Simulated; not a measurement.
# Li3ZrN: what a guessed cell relaxes into, part 2 of 4

Where does this trial cell of Li3ZrN go when cell and atoms are let free?

DFT PBE, scalar-relativistic, plane waves, PAW.

**4. Spin check on a coarse mesh**

Contents of input.yaml:

```yaml
crystal:
  lattice:
    - [5.1679386705, 0.0, 0.0]
    - [0.0, 5.1679386705, 0.0]
    - [0.0, 0.0, 5.1679386705]
  atoms:
    - { symbol: Li, position: [0.0, 0.5, 0.5] }
    - { symbol: Li, position: [0.5, 0.0, 0.5] }
    - { symbol: Li, position: [0.5, 0.5, 0.0] }
    - { symbol: Zr, position: [0.5, 0.5, 0.5], spin: 1.0 }
    - { symbol: "N", position: [0.0, 0.0, 0.0] }
basis:
  ecutwfc: 420
kpoints:
  mp_grid: { grid: [4, 4, 4] }
hamiltonian:
  xc: pbe
scf:
  occupations: { method: gaussian, width: 0.1 }
  lower_state_search: "off"
output:
  forces: true
  stress: true
  eigenvalues: true
  populations: true
magnetization:
  spin_polarized: true
```

Started as:

```bash
dft run input.yaml --threads 1 --pin off --max-ram 2560MiB --backend cpu --events-out ev --progress --plain --runs-dir out
```

The program printed:

```text
[... 53 lines left out ...]
SCF 1 converged in 21 iterations: F = -5171.272524 eV  dr2 = 3.95e-8
SCF converged after 21 iterations
Magnetization: 2.0039 μB (14.0019 up, 11.9981 down)
Absolute magnetization: 6.1716 μB (∫|ρ↑−ρ↓|, with the PAW one-centre terms)
Spin contamination: 1.8649 ħ² per cell (⟨S²⟩ above its minimum at these occupations)
Per-site moments (μB) at R_I (Å): [(0.18625802904859004, 1.065887350790625), (0.1862580290485893, 1.065887350790625), (0.18625802904858943, 1.065887350790625), (1.4933042901942717, 1.065887350790625), (-2.0753791306933156, 1.5073923474500304)]
Free energy (F): -5171.272524 eV
Harris-Foulkes:  -5171.272524 eV  (|F-HF|=3.78e-8)
Internal energy: -5171.261924 eV  (E = F + TS)
E sigma→0 (E₀):  -5171.267224 eV
Entropy (-TS):   -0.010600 eV (-2.120 meV/atom)
Fermi energy:    1.748996 eV
--- Per-component energies (eV) ---
  E_band       = -529.769901
  E_kinetic    = 518.035605
  E_local      = -1910.410393  (includes V_loc(G=0)·N_el)
  E_nonlocal   = 34.239940
  E_hartree    = 632.955159
  E_xc         = -246.623035
  E_vxc        = -298.978995  (∫ρ·V_xc dr)
  E_paw        = -3144.902481  (= ΣΔE_a)
  E_vpaw       = -138.563141  (= ΣTr[D̂ρ^β])
  E_aug_tail   = 0.000097  (compensation charges beyond the density's cutoff)
  E_ewald      = -1054.556816
  E_smearing   = -0.010600  (= −TS)
  E_closure    = 0.000000  (closes the sum)
  Σ components = -5171.272524   (vs F -5171.272524, Δ=0.00e0)
--- Forces (eV/Å), atoms counted from 1 ---
  atom   1  Li     0.00000000     0.00000000    -0.00000000
  atom   2  Li     0.00000000    -0.00000000     0.00000000
  atom   3  Li     0.00000000    -0.00000000     0.00000000
  atom   4  Zr     0.00000000     0.00000000    -0.00000000
  atom   5  N     -0.00000000     0.00000000     0.00000000
  max |Σ_I F_I| component: 3.00e-29 eV/Å
--- Stress (GPa, compression-positive) ---
        2.228465      -0.000000       0.000000
        0.000000       2.228465      -0.000000
       -0.000000      -0.000000       2.228465
  P = ⅓ Tr σ = 2.2285 GPa (22.285 kbar)
--- Band table (eV; the first three rows and the last of 20) ---
  k-point 0 ↑: bands = ["-47.3927", "-45.2661", "-45.2661", "-45.2611", "-25.6406", "-25.6406", "-25.6406", "-8.5528", "-1.1182", "1.1832", "1.1832", "1.8559", "1.8559", "1.8559", "2.2077", "2.2077", "2.2077", "3.9513", "3.9513"]
  k-point 1 ↑: bands = ["-47.3918", "-45.2666", "-45.2661", "-45.2620", "-25.6405", "-25.6405", "-25.6367", "-8.5441", "-1.0263", "1.0355", "1.2371", "1.5679", "1.5679", "1.7615", "2.2246", "2.5356", "2.5356", "3.2035", "3.8411"]
  k-point 2 ↑: bands = ["-47.3908", "-45.2672", "-45.2661", "-45.2628", "-25.6404", "-25.6404", "-25.6329", "-8.5352", "-0.9255", "1.1463", "1.2820", "1.2949", "1.3928", "1.3928", "2.2417", "2.8271", "2.8337", "2.8337", "3.6263"]
  k-point 9 ↓: bands = ["-46.2494", "-45.1336", "-45.1336", "-45.1336", "-24.2804", "-24.2804", "-24.2804", "-11.6266", "-0.5491", "-0.5491", "-0.5491", "1.6671", "2.5662", "2.5662", "2.5662", "3.1480", "3.1480", "3.9946", "3.9946"]
--- Löwdin populations: 5 sites ---
  site symbol       q [e]    m [muB]
     0     Li      2.5181     0.1765
     1     Li      2.5181     0.1765
     2     Li      2.5181     0.1765
     3     Zr     12.6561     3.4057
     4      N      5.4746    -2.1855
  spilling = 0.012114 (of n_electrons = 26.000000)
```

Run time: 3.5 s. Hardware: 1 thread of AMD EPYC 9R45 (Zen 5), shared host; peak memory 0.43 GiB.

By site:

```tsv
atom	moment in the atom's sphere (μB)	Löwdin electrons
Li1	0.19	2.52
Li2	0.19	2.52
Li3	0.19	2.52
Zr4	1.49	12.66
N5	-2.08	5.47
```

The Löwdin counts miss 0.31 of the 26 electrons, which the atomic orbitals do not span, so they are no charges.

The same cell is solved with trial moments on Zr. The largest site moment that stays is 2.08 μB and the cell's total 2.00 μB. The workflow keeps spin only above 0.25 μB on a site, so spin is kept from here on.

(Part 2 of 4 ends here.)
